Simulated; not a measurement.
# TiMoS3: what a guessed cell relaxes into, part 2 of 3

Aim: relax a trial structure of TiMoS3 and see where it ends.

DFT PBE, scalar-relativistic, plane waves, PAW. Earlier steps stand in the parts before.

## (4) Relaxation on the finer mesh

The end of the coarse run is made exact in the group found at a tolerance of 0.06 Å and reduced to its primitive cell.

input.yaml

```yaml
crystal:
  lattice:
    - [4.3639199381, 0.0, 0.0]
    - [0.0, 4.3639199381, 0.0]
    - [0.0, 0.0, 6.2523611146]
  atoms:
    - { symbol: Ti, position: [0.0, 0.0, 0.5200303765], spin: -0.3 }
    - { symbol: Mo, position: [0.5, 0.5, 0.5328556548] }
    - { symbol: S, position: [0.5, 0.0, 0.3526108952] }
    - { symbol: S, position: [0.0, 0.5, 0.3526108952] }
    - { symbol: S, position: [0.5, 0.5, 0.8751986684] }
basis:
  ecutwfc: 420
kpoints:
  mp_grid: { grid: [8, 8, 6] }
hamiltonian:
  xc: pbe
scf:
  occupations: { method: gaussian, width: 0.1 }
output:
  forces: true
  stress: true
  eigenvalues: true
  populations: true
  write_density: true
  write_potential: true
  elf: true
  volumetric_format: npy
magnetization:
  spin_polarized: true
relax:
  adjacent_minimum: "off"
  f_tol: 0.01
  max_steps: 80
  cell: { stress_tol: 0.05 }
```

Command:

```sh
> dft run input.yaml --threads 1 --pin off --max-ram 2560MiB --backend cpu --events-out ev --progress --plain --runs-dir out
```

Log:

```text
Warning: RAYON_NUM_THREADS=1 ignored (pool sized by the plan → 1); use --threads N
Engine: dft, x86_64-unknown-linux-gnu
Pseudopotentials: kind: paw
Pseudopotential: Ti, paw, valence charge 12, recommended cutoff 420 eV (normal), Ti.paw
Pseudopotential: Mo, paw, valence charge 14, recommended cutoff 420 eV (normal), Mo.paw
Pseudopotential: S, paw, valence charge 6, recommended cutoff 420 eV (normal), S.paw
Functional definition: PBE
  parameter kappa = 0.804
  parameter beta = 0.06672455060314922
  exchange = pbe_x(kappa = kappa, mu = beta*pi^2/3)
  correlation = pbe_c(beta = beta)
Crystal: 5 atoms, lattice volume = 119.069 Å³
Basis set: ecut = 420 eV, 2341 PW (Γ), exchange–correlation on 60×60×90 points (8 copies of the dense FFT grid, shifted against one another)
Bands: 28, of which v1, the nominal top of the filled ones, is band 22 counted from 1 (21 counted from 0)
Symmetry: 8 space group operations
Space group: P4mm (ITA 99), of the structure as read, at distance tolerance 4.9e-5 Å
Magnetic group: BNS 99.163 (UNI 823), of the structure as read, at distance tolerance 4.9e-5 Å
k-points: 60 of 384 (time reversal used)
Non-local potential: Ti, projectors of the file, l = 0: 3, l = 1: 2, l = 2: 3, l = 3: 1
Non-local potential: Mo, projectors of the file, l = 0: 3, l = 1: 2, l = 2: 2, l = 3: 1
Non-local potential: S, projectors of the file, l = 0: 2, l = 1: 2, l = 2: 2
PAW form: soft (Blöchl's): semilocal exchange-correlation on the pseudo side does not see the compensation charge
PAW one-centre angular grid: Ti, 590 points (default); XC on 64 Gauss nodes
PAW one-centre angular grid: Mo, 590 points (default); XC on 64 Gauss nodes
PAW one-centre angular grid: S, 110 points (default); XC on 64 Gauss nodes
Initial density: superposition of atomic densities (chi_scale 0.1, normalization cell, long waves kept (reshape's long-wave potential 0.03 eV rms))
Starting moments: Σ|m| = 0.3 μB on 1 of 5 sites
Initial wavefunctions: pseudopotential atomic-orbital guess
Functional: x = pbe(κ = 0.804, μ = 0.2195149727645171), c = pbe(β = 0.06672455060314922)
SCF iter   1: F=—  HF=-10166.447134 eV  |F-HF|=—  |Δ(HF+E_count)|=         —  Δρ=4.72e-2 (↑4.68e-2 ↓4.72e-2)  dr2=2.10e1  dr2_m=4.15e-3  M=-0.315 μB ∫|m|=0.361 μB  β_m=0.30  ethr=3.10e-3  ⟨swp⟩=6.2  Hψ=15720  notcnv=0
Mixer restart at iter 1: flushing history
preconditioner: auto → Kerker (q_TF=auto, 2.311 Å⁻¹)  [metal: Δε(μ)=0.005 eV  Ē_g=7.568 eV  σ=0.100 eV  W_gap=0.03  n_scr=28 (ndim 8)  ℏωp=18.0 eV  f_vac=0.081  D(μ)=4.69/eV (n_scr^D=36)]
spin=Collinear: Kerker preconditioning applied to the charge; magnetization (m = ρ↑ − ρ↓) channel mixes plain (no charge-response kernel on spin).
SCF iter   2: F=—  HF=-10164.875316 eV  |F-HF|=—  |Δ(HF+E_count)|=    1.57e0  Δρ=2.21e-2 (↑2.21e-2 ↓2.18e-2)  dr2=4.57e0  dr2_m=1.30e-3  M=-0.295 μB ∫|m|=0.355 μB  β_m=0.40  ethr=3.10e-3  ⟨swp⟩=3.0  Hψ=7900  notcnv=0  defer=52
SCF iter   3: F=—  HF=-10164.411621 eV  |F-HF|=—  |Δ(HF+E_count)|=   4.64e-1  Δρ=9.90e-3 (↑9.90e-3 ↓9.86e-3)  dr2=1.33e0  dr2_m=5.87e-4  M=-0.307 μB ∫|m|=0.360 μB  β_m=0.70  ethr=3.10e-3  ⟨swp⟩=3.3  Hψ=6414  notcnv=0  defer=48
SCF iter   4: F=—  HF=-10164.169425 eV  |F-HF|=—  |Δ(HF+E_count)|=   2.42e-1  Δρ=5.91e-3 (↑5.91e-3 ↓5.91e-3)  dr2=3.09e-1  dr2_m=3.47e-4  M=-0.319 μB ∫|m|=0.375 μB  β_m=0.75  ethr=3.03e-3  ⟨swp⟩=2.5  Hψ=5362  notcnv=0  defer=44
SCF iter   5: F=—  HF=-10164.118947 eV  |F-HF|=—  |Δ(HF+E_count)|=   5.05e-2  Δρ=2.24e-3 (↑1.97e-3 ↓2.24e-3)  dr2=7.54e-2  dr2_m=8.46e-5  M=-0.329 μB ∫|m|=0.380 μB  β_m=0.84  ethr=7.02e-4  ⟨swp⟩=2.3  Hψ=5794  notcnv=0  defer=45
SCF iter   6: F=—  HF=-10164.118184 eV  |F-HF|=—  |Δ(HF+E_count)|=         —  Δρ=1.04e-3 (↑7.58e-4 ↓1.04e-3)  dr2=1.27e-2  dr2_m=2.34e-4  M=-0.316 μB ∫|m|=0.362 μB  β_m=0.84  ethr=1.71e-4  ⟨swp⟩=2.0  Hψ=3979  notcnv=0  defer=45
Mixer restart at iter 6: flushing history
SCF iter   7: F=—  HF=-10164.119784 eV  |F-HF|=—  |Δ(HF+E_count)|=   1.60e-3  Δρ=9.76e-4 (↑9.76e-4 ↓8.13e-4)  dr2=8.76e-3  dr2_m=3.80e-5  M=-0.317 μB ∫|m|=0.359 μB  β_m=0.86  ethr=2.88e-5  ⟨swp⟩=2.1  Hψ=4507  notcnv=0  defer=46
SCF iter   8: F=—  HF=-10164.121024 eV  |F-HF|=—  |Δ(HF+E_count)|=   1.24e-3  Δρ=8.72e-4 (↑6.63e-4 ↓8.72e-4)  dr2=8.93e-3  dr2_m=2.80e-5  M=-0.315 μB ∫|m|=0.356 μB  β_m=0.46  ethr=1.99e-5  ⟨swp⟩=2.0  Hψ=4861  notcnv=0  defer=45
SCF iter   9: F=—  HF=-10164.122137 eV  |F-HF|=—  |Δ(HF+E_count)|=   1.11e-3  Δρ=3.03e-4 (↑2.27e-4 ↓3.03e-4)  dr2=1.22e-3  dr2_m=5.23e-6  M=-0.315 μB ∫|m|=0.353 μB  β_m=0.65  ethr=1.99e-5  ⟨swp⟩=1.8  Hψ=3674  notcnv=0  defer=46
SCF iter  10: F=—  HF=-10164.123139 eV  |F-HF|=—  |Δ(HF+E_count)|=   1.00e-3  Δρ=1.18e-4 (↑1.18e-4 ↓1.05e-4)  dr2=1.11e-4  dr2_m=2.86e-6  M=-0.315 μB ∫|m|=0.351 μB  β_m=0.80  ethr=2.77e-6  ⟨swp⟩=2.1  Hψ=4928  notcnv=0  defer=46
SCF iter  11: F=—  HF=-10164.123275 eV  |F-HF|=—  |Δ(HF+E_count)|=   1.37e-4  Δρ=5.85e-5 (↑4.30e-5 ↓5.85e-5)  dr2=1.69e-5  dr2_m=1.06e-6  M=-0.316 μB ∫|m|=0.353 μB  β_m=0.90  ethr=2.53e-7  ⟨swp⟩=2.1  Hψ=4801  notcnv=0  defer=46
SCF iter  12: F=—  HF=-10164.123243 eV  |F-HF|=—  |Δ(HF+E_count)|=   3.21e-5  Δρ=4.45e-5 (↑2.20e-5 ↓4.45e-5)  dr2=6.81e-6  dr2_m=4.54e-7  M=-0.318 μB ∫|m|=0.354 μB  β_m=0.95  ethr=3.85e-8  ⟨swp⟩=2.1  Hψ=4752  notcnv=0  defer=46
SCF iter  13: F=—  HF=-10164.123248 eV  |F-HF|=—  |Δ(HF+E_count)|=   4.51e-6  Δρ=1.25e-5 (↑1.25e-5 ↓8.28e-6)  dr2=3.60e-7  dr2_m=7.52e-8  M=-0.319 μB ∫|m|=0.356 μB  β_m=0.98  ethr=1.55e-8  ⟨swp⟩=2.1  Hψ=5095  notcnv=0  defer=46
SCF iter  14: F=—  HF=-10164.123248 eV  |F-HF|=—  |Δ(HF+E_count)|=   2.75e-7  Δρ=7.47e-6 (↑7.47e-6 ↓7.29e-6)  dr2=8.22e-8  dr2_m=4.86e-8  M=-0.320 μB ∫|m|=0.357 μB  β_m=0.99  ethr=8.17e-10  ⟨swp⟩=2.4  Hψ=5546  notcnv=0  defer=46
SCF iter  15: F=—  HF=-10164.123248 eV  |F-HF|=—  |Δ(HF+E_count)|=   1.35e-7  Δρ=9.58e-6 (↑5.71e-6 ↓9.58e-6)  dr2=2.67e-7  dr2_m=3.37e-8  M=-0.321 μB ∫|m|=0.358 μB  β_m=0.99  ethr=1.87e-10  ⟨swp⟩=2.4  Hψ=6168  notcnv=0  defer=46
SCF iter  16: F=—  HF=-10164.123248 eV  |F-HF|=—  |Δ(HF+E_count)|=   7.12e-8  Δρ=6.77e-6 (↑3.57e-6 ↓6.77e-6)  dr2=1.08e-7  dr2_m=1.93e-8  M=-0.322 μB ∫|m|=0.359 μB  β_m=1.00  ethr=1.87e-10  ⟨swp⟩=2.0  Hψ=5451  notcnv=0  defer=46
SCF iter  17: F=—  HF=-10164.123248 eV  |F-HF|=—  |Δ(HF+E_count)|=   5.31e-8  Δρ=2.10e-6 (↑1.12e-6 ↓2.10e-6)  dr2=8.44e-9  dr2_m=1.50e-9  M=-0.324 μB ∫|m|=0.361 μB  β_m=1.00  ethr=1.87e-10  ⟨swp⟩=2.1  Hψ=6138  notcnv=0  defer=46
SCF iter  18: F=—  HF=-10164.123248 eV  |F-HF|=—  |Δ(HF+E_count)|=   7.04e-9  Δρ=1.15e-6 (↑9.03e-7 ↓1.15e-6)  dr2=3.02e-9  dr2_m=8.06e-10  M=-0.324 μB ∫|m|=0.361 μB  β_m=1.00  ethr=1.92e-11  ⟨swp⟩=2.0  Hψ=5982  notcnv=0  defer=46
SCF iter  19: F=—  HF=-10164.123248 eV  |F-HF|=—  |Δ(HF+E_count)|=   3.61e-9  Δρ=8.26e-7 (↑7.92e-7 ↓8.26e-7)  dr2=1.62e-9  dr2_m=5.24e-10  M=-0.324 μB ∫|m|=0.362 μB  β_m=1.00  ethr=6.87e-12  ⟨swp⟩=2.4  Hψ=5993  notcnv=0  defer=46
SCF iter  20: F=—  HF=-10164.123248 eV  |F-HF|=—  |Δ(HF+E_count)|=  7.79e-10  Δρ=1.11e-6 (↑3.80e-7 ↓1.11e-6)  dr2=4.72e-9  dr2_m=2.92e-10  M=-0.324 μB ∫|m|=0.362 μB  β_m=1.00  ethr=3.69e-12  ⟨swp⟩=7.2  Hψ=20503  notcnv=0
SCF iter  21: F=—  HF=-10164.123248 eV  |F-HF|=—  |Δ(HF+E_count)|=  8.29e-10  Δρ=8.91e-7 (↑8.91e-7 ↓7.12e-7)  dr2=5.59e-9  dr2_m=8.86e-11  M=-0.324 μB ∫|m|=0.362 μB  β_m=1.00  ethr=3.69e-12  ⟨swp⟩=7.0  Hψ=17335  notcnv=0
SCF iter  22: F=-10164.123248 eV  HF=-10164.123248 eV  |F-HF|=4.12e-9  |Δ(HF+E_count)|=  4.44e-10  Δρ=6.84e-7 (↑6.84e-7 ↓6.53e-7)  dr2=4.43e-9  dr2_m=2.26e-11  M=-0.324 μB ∫|m|=0.362 μB  ethr=3.69e-12  ⟨swp⟩=6.7  Hψ=16458  notcnv=0
the search or the solves at the SCF's close seem to have found levels that the self-consistency loop had missed (the run counts 1). By its estimate they hold under 1e-12 electrons; where the run keeps them, the occupations were computed again with them
SCF 1 converged in 22 iterations: F = -10164.123248 eV  dr2 = 4.43e-9
relax step   1: F+E_penalty+E_count = -10164.12324849 eV  Δ(F+E_penalty+E_count) = +0.000e0 eV  max|allowed force component| = 4.023e-2 eV/Å  Δτ_max = 0.0000 Å  P = -0.047 GPa  Ω = 119.069 Å³  (22 SCF iters, dr2 threshold 1.00e-7 eV, accepted)
[... from here on, the SCF cycles and remarks between the steps are left out ...]
relax step   2: F+E_penalty+E_count = -10164.12422620 eV  Δ(F+E_penalty+E_count) = -9.777e-4 eV  max|allowed force component| = 7.053e-2 eV/Å  Δτ_max = 0.0052 Å  P = -0.019 GPa  Ω = 118.652 Å³  energy of the carried Pulay correction = +3.067e-5 eV  (12 SCF iters, dr2 threshold 1.37e-7 eV, accepted)
relax step   3: F+E_penalty+E_count = -10164.12599969 eV  Δ(F+E_penalty+E_count) = -1.773e-3 eV  max|allowed force component| = 3.166e-2 eV/Å  Δτ_max = 0.0436 Å  P = +0.099 GPa  Ω = 115.645 Å³  energy of the carried Pulay correction = +2.550e-4 eV  (17 SCF iters, dr2 threshold 3.11e-7 eV, accepted)
relax step   4: F+E_penalty+E_count = -10164.12802537 eV  Δ(F+E_penalty+E_count) = -2.026e-3 eV  max|allowed force component| = 5.838e-2 eV/Å  Δτ_max = 0.0349 Å  P = +0.119 GPa  Ω = 117.496 Å³  energy of the carried Pulay correction = +1.162e-4 eV  (14 SCF iters, dr2 threshold 6.26e-8 eV, accepted)
relax step   5: F+E_penalty+E_count = -10164.12833544 eV  Δ(F+E_penalty+E_count) = -3.101e-4 eV  max|allowed force component| = 3.049e-3 eV/Å  Δτ_max = 0.0272 Å  P = -0.134 GPa  Ω = 118.949 Å³  energy of the carried Pulay correction = +8.797e-6 eV  (18 SCF iters, dr2 threshold 2.13e-7 eV, accepted)
relax step   6: F+E_penalty+E_count = -10164.12870110 eV  Δ(F+E_penalty+E_count) = -3.657e-4 eV  max|allowed force component| = 1.260e-2 eV/Å  Δτ_max = 0.0062 Å  P = -0.006 GPa  Ω = 118.857 Å³  energy of the carried Pulay correction = +1.552e-5 eV  (17 SCF iters, dr2 threshold 1.16e-7 eV, accepted)
relax step   7: F+E_penalty+E_count = -10164.12877162 eV  Δ(F+E_penalty+E_count) = -7.052e-5 eV  max|allowed force component| = 1.510e-2 eV/Å  Δτ_max = 0.0060 Å  P = +0.028 GPa  Ω = 118.802 Å³  energy of the carried Pulay correction = +1.961e-5 eV  (14 SCF iters, dr2 threshold 9.93e-9 eV, accepted)
relax step   8: F+E_penalty+E_count = -10164.12878145 eV  Δ(F+E_penalty+E_count) = -9.827e-6 eV  max|allowed force component| = 1.029e-3 eV/Å  Δτ_max = 0.0016 Å  P = +0.001 GPa  Ω = 118.879 Å³  energy of the carried Pulay correction = +1.391e-5 eV  (16 SCF iters, dr2 threshold 1.42e-8 eV, accepted)
relax step   9: F+E_penalty+E_count = -10164.12874549 eV  Δ(F+E_penalty+E_count) = +3.596e-5 eV  max|allowed force component| = 1.117e-3 eV/Å  Δτ_max = 0.0000 Å  P = +0.002 GPa  Ω = 118.879 Å³  stress off target by 8.36e-3 GPa  SCF on the basis re-selected at this cell (its energy is not comparable with the rows above)  (13 SCF iters)
basis re-selected at this cell: Δ(F+E_penalty+E_count) = +3.596e-5 eV, ΔP = +0.000 GPa vs the last step (what re-selecting the basis moved, of the pressure what is left beyond the Pulay correction that the steps carried, after the strain that the cell walked since its last selection, with what the two solves' SCF thresholds leave and, on support functions, any second-order correction that the steps lacked; it is no measure of the basis error at this ecutwfc). This SCF's stress stands 8.36e-3 GPa from its target on what of the cell is left free (relax.cell.stress_tol is 5.00e-2 GPa) and its largest allowed force component is 1.12e-3 eV/Å (relax.f_tol is 1.00e-2 eV/Å): within both
SCF converged after 13 iterations
Magnetization: -0.6462 μB (21.6769 up, 22.3231 down)
Absolute magnetization: 0.7456 μB (∫|ρ↑−ρ↓|, with the PAW one-centre terms)
Spin contamination: 0.0317 ħ² per cell (⟨S²⟩ above its minimum at these occupations)
Per-site moments (μB) at R_I (Å): [(-0.3961536991802237, 1.0086491601856526), (-0.05447757770333752, 0.88738388672523), (0.01049255329457908, 0.9999273656825691), (0.010492553294579038, 0.9999273656825691), (-0.006141684838135344, 0.88738388672523)]
Free energy (F): -10164.128745 eV
Harris-Foulkes:  -10164.128745 eV  (|F-HF|=0.00e0)
Internal energy: -10164.094281 eV  (E = F + TS)
E sigma→0 (E₀):  -10164.111513 eV
Entropy (-TS):   -0.034465 eV (-6.893 meV/atom)
Fermi energy:    7.403017 eV
--- Per-component energies (eV) ---
  E_band       = -492.967355
  E_kinetic    = 1034.378206
  E_local      = -4182.103254  (includes V_loc(G=0)·N_el)
  E_nonlocal   = 238.877389
  E_hartree    = 1679.031387
  E_xc         = -570.909374
  E_vxc        = -611.351146  (∫ρ·V_xc dr)
  E_paw        = -6050.693447  (= ΣΔE_a)
  E_vpaw       = -330.831497  (= ΣTr[D̂ρ^β])
  E_aug_tail   = 0.000169  (compensation charges beyond the density's cutoff)
  E_ewald      = -2312.675357
  E_smearing   = -0.034465  (= −TS)
  E_closure    = 0.000000  (closes the sum)
  Σ components = -10164.128745   (vs F -10164.128745, Δ=0.00e0)
--- Forces (eV/Å), atoms counted from 1 ---
  atom   1  Ti    -0.00000000     0.00000000    -0.00035379
  atom   2  Mo    -0.00000000     0.00000000    -0.00111708
  atom   3  S      0.00000000    -0.00000000     0.00050284
  atom   4  S     -0.00000000     0.00000000     0.00050284
  atom   5  S      0.00000000    -0.00000000     0.00046592
  max |Σ_I F_I| component: 7.30e-7 eV/Å
--- Stress (GPa, compression-positive) ---
       -0.001928       0.000000       0.000000
        0.000000      -0.001928      -0.000000
        0.000000      -0.000000       0.008361
  P = ⅓ Tr σ = 0.0015 GPa (0.015 kbar)
--- Band table (eV; the first three rows and the last of 120) ---
  k-point 0 ↑: bands = ["-54.2121", "-50.0711", "-28.5373", "-28.2976", "-28.2976", "-26.3888", "-26.3441", "-26.3441", "-7.4936", "-5.7714", "-5.3115", "1.2928", "1.2928", "1.7170", "3.4983", "3.6381", "4.2035", "4.2035", "4.6220", "5.0807", "5.0807", "7.6828", "8.1906", "8.9944", "8.9944", "9.3052", "9.6682", "9.6930"]
[... 3 lines left out ...]
--- Relaxed structure (8 steps of the walk, 8 accepted, 1 SCFs on fresh bases) ---
  F+E_penalty+E_count = -10164.12874549 eV   max|allowed force component| = 1.117e-3 eV/Å   (the final SCF, on the basis selected at the relaxed cell)
  cell:  # Å, volume = 118.8794 Å³
    - [4.390369867802836, -2.1354762166162775e-35, -3.587600043915346e-32]
    - [-2.1354762166162775e-35, 4.390369867802836, 0.0]
    - [-5.140096822921951e-32, 0.0, 6.167432448548499]
  atoms:
    - { symbol: Ti, position: [4.6781008130486225e-34, 8.236092143148846e-84, 0.5299312026743359] }
    - { symbol: Mo, position: [0.49999999999999994, 0.49999999999999994, 0.5220022730837658] }
    - { symbol: S, position: [0.49999999999999994, -3.3409558876152442e-52, 0.3552826769040033] }
    - { symbol: S, position: [-8.341142015718777e-34, 0.49999999999999994, 0.3552826769040033] }
    - { symbol: S, position: [0.49999999999999994, 0.49999999999999994, 0.8708076605338915] }
--- Löwdin populations: 5 sites ---
  site symbol       q [e]    m [muB]
     0     Ti     11.2654    -0.5499
     1     Mo     13.7555    -0.0972
     2      S      6.2082     0.0210
     3      S      6.2082     0.0210
     4      S      6.2253    -0.0211
  spilling = 0.007670 (of n_electrons = 44.000000)
```

It took 5.7 min on 1 thread of Intel Xeon 6975P-C (Granite Rapids), shared host; peak memory 0.66 GiB.

Relaxation path:

```csv
step,E - E(step 1) (eV/cell),largest force component (eV/Å),pressure (GPa),volume (Å³)
1,0.0000,0.0402,-0.05,119.07
2,-0.0010,0.0705,-0.02,118.65
3,-0.0028,0.0317,0.10,115.65
4,-0.0048,0.0584,0.12,117.50
5,-0.0051,0.0030,-0.13,118.95
6,-0.0055,0.0126,-0.01,118.86
7,-0.0055,0.0151,0.03,118.80
8,-0.0055,0.0010,0.00,118.88
9,-0.0055,0.0011,0.00,118.88
```

Step 1 is the start. Step 9 repeats the geometry before it on a plane-wave basis chosen anew for that cell, so its energy need not be comparable with the rows above.

|  | before | after | change |
| --- | --- | --- | --- |
| a (Å) | 4.364 | 4.390 | +0.6 % |
| b (Å) | 4.364 | 4.390 | +0.6 % |
| c (Å) | 6.252 | 6.167 | -1.4 % |
| volume (Å³/atom) | 23.81 | 23.78 | -0.2 % |
| shortest distance (Å) | 2.140 | 2.151 | +0.5 % |
| space group (0.01 Å) | P4mm | P4mm | same |

The run keeps the 8 symmetry operations of the start, so it could not have lowered the symmetry.

By site:

```
atom  moment in the atom's sphere (μB)  Löwdin electrons
 Ti1                             -0.40             11.27
 Mo2                             -0.05             13.76
  S3                              0.01              6.21
  S4                              0.01              6.21
  S5                             -0.01              6.23
```

The Löwdin counts miss 0.34 of the 44 electrons, which the atomic orbitals do not span, so they are no charges.

Density in a lattice plane of the grid's cell (edges 4.39 and 6.17 Å, at 0.500 of the third edge), which holds Mo and S.

Ten even steps from ' ' (0.01 e/Å³) to '@' (6.50 e/Å³):
```
              ..........            
            ......  ......          
            ....      ....          
            ..............          
              ..........            
                ......              
              ..::--::..            
            ..==**##**==..          
            --##@@@@@@##--          
..        ..--##@@@@@@##--..        
........    ::==##%%##==::    ......
  ......      ..::--::..      ......
    ....                      ....  
........                      ......
......                          ....
                                    
                                    
                                    
                                    
                ......              
```
Columns run along the first of these edges and rows up along the second, over one cell in 18 and 20 even steps from the bottom left corner. Atoms in the plane (fractional): Mo at (0.50, 0.52), S at (1.00, 0.36), S at (0.50, 0.87).

ELF in the same plane.

Ten even steps from '0' (0.01) to '9' (0.92):
```
001479998789997410
002579972027997520
002578861016887520
001478886468887410
001357888888875310
001134455555443110
111111134543111111
332101367776310123
665312576467521356
787632575357523678
678852478887425887
137873246764237873
016885212321258861
458985211111258985
999974200000247999
999852000000025899
886410000000001468
431000135553100013
000014689998641000
000158999999985100
```
Columns run along the first of these edges and rows up along the second, over one cell in 18 and 20 even steps from the bottom left corner. Atoms in the plane (fractional): Mo at (0.50, 0.52), S at (1.00, 0.36), S at (0.50, 0.87).

Both are smooth fields of the valence electrons: close to the nuclei they are not physical.

Spin density (up less down) in a lattice plane of the grid's cell (edges 4.39 and 6.17 Å, at 0.500 of the third edge), which holds Mo and S.

Ten even steps from ' ' (-0.04 e/Å³) to '@' (0.00 e/Å³):
```
%%%%%%%%%%%%####%%%%%%####%%%%%%%%%%
%%%%%%%%%%%%####%%%%%%####%%%%%%%%%%
%%%%%%%%%%%%%%%%%%@@%%%%%%%%%%%%%%%%
%%%%%%%%%%@@@@@@@@@@@@@@@@@@%%%%%%%%
%%%%%%%%%%@@@@@@@@@@@@@@@@@@%%%%%%%%
%%%%%%%%%%%%%%%%######%%%%%%%%%%%%%%
%%%%%%%%%%##**++======++**##%%%%%%%%
%%%%%%%%##**==..  ..  ..==**##%%%%%%
@@@@%%%%%%##==----------==##%%%%%%@@
@@@@@@@@%%##++--======--++##%%@@@@@@
@@@@@@@@%%**--  ..==..  --**%%@@@@@@
@@@@@@@@%%##++--==**==--++##%%@@@@@@
%%%%@@%%%%##################%%%%@@%%
####%%%%%%%%%%%%%%%%%%%%%%%%%%%%%%##
**##%%%%%%%%%%%%%%%%%%%%%%%%%%%%%%##
####%%%%%%%%%%%%%%%%%%%%%%%%%%%%%%##
%%%%%%%%%%%%%%%%%%%%%%%%%%%%%%%%%%%%
%%%%%%%%%%%%%%%%%%%%%%%%%%%%%%%%%%%%
%%%%%%%%%%%%%%%%%%%%%%%%%%%%%%%%%%%%
%%%%%%%%%%%%%%%%%%%%%%%%%%%%%%%%%%%%
```
Columns run along the first of these edges and rows up along the second, over one cell in 18 and 20 even steps from the bottom left corner. Atoms in the plane (fractional): Mo at (0.50, 0.52), S at (1.00, 0.36), S at (0.50, 0.87).

The highest ELF values outside the cores: 0.92 beside S, off the lines to its neighbours, 0.8 Å from S; 0.83 on the S–Mo line, 0.8 Å from S.

(Part 2 of 3 ends here.)
